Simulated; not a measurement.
This script makes an atomisation energy of C₂H₃Cl₂, SMILES [CH2]C(Cl)Cl with the DFT code, driven from Python.

`c2h3cl2.xyz`
```text
7

C     0.94870   -0.08730    0.31690
C    -0.54760    0.10290    0.13090
Cl   -1.08640   -0.68210   -1.37460
Cl   -0.92780    1.83990    0.05990
H     1.50860    0.34110   -0.54160
H     1.19090   -1.16630    0.41850
H    -1.08630   -0.34830    0.99000
```

`run_tae.py`:
```python
"""Energy to split C2H3Cl2 into its atoms."""

from collections import Counter

import dft as az


def energy(molecule, charge=0, unpaired=0):
    calc = (
        molecule.calculation()
        .basis(gaussian="pcseg-2")
        .functional("PBE0")
    )
    if charge:
        calc = calc.charge(charge)
    if unpaired:
        calc = calc.spin("collinear", total=unpaired)
    report = calc.run(threads=1).report
    if report["published_state_doubts"]:
        print("  doubts:", report["published_state_doubts"])
    return report["free_energy_ev"]


def main() -> None:
    c2h3cl2 = az.Crystal.molecule_from_extxyz("c2h3cl2.xyz")

    # unpaired electrons of the ground-state atoms
    unpaired = {"C": 2, "Cl": 1, "H": 1}
    counts = Counter(site.symbol for site in c2h3cl2.cartesian_sites)
    atom_energy = {s: energy(az.Crystal.molecule().atom(s, (0, 0, 0)), 0, unpaired[s]) for s in counts}
    whole = energy(c2h3cl2, 0, 1)
    for s, e in atom_energy.items():
        print(f"{s:2s} x{counts[s]}  {e:14.5f} eV")
    print(f"C2H3Cl2: {whole:.5f} eV")
    split = sum(counts[s] * e for s, e in atom_energy.items()) - whole
    print(f"atomisation energy (no zero-point term): {23.060548 * split:.1f} kcal/mol, {split / sum(counts.values()):.3f} eV an atom")


if __name__ == "__main__":
    main()
```

What does it cost to take this molecule apart into atoms?

558.0 kcal/mol from the electronic energies, without the zero-point term.

The run itself:

Output of `python run_tae.py`:
```text
C  x2     -1028.71373 eV
Cl x2    -12517.39429 eV
H  x3       -13.63914 eV
C2H3Cl2: -27157.33091 eV
atomisation energy (no zero-point term): 558.0 kcal/mol, 3.457 eV an atom
```

Notes:
- These settings explore the input space; basis and method may be short of convergence.
- The geometry is a force-field or estimated start, not a minimum of this method, and the basis set is short of its limit. All parts are taken at fixed geometry, without zero-point energy.
- The species is open-shell (spin multiplicity 2).
- Wall time of the script: 10 s on 1 thread of Arm Neoverse V1, on a shared host, peak memory 0.47 GiB.

(Lines on the test bed's own set-up are left out of the output.)
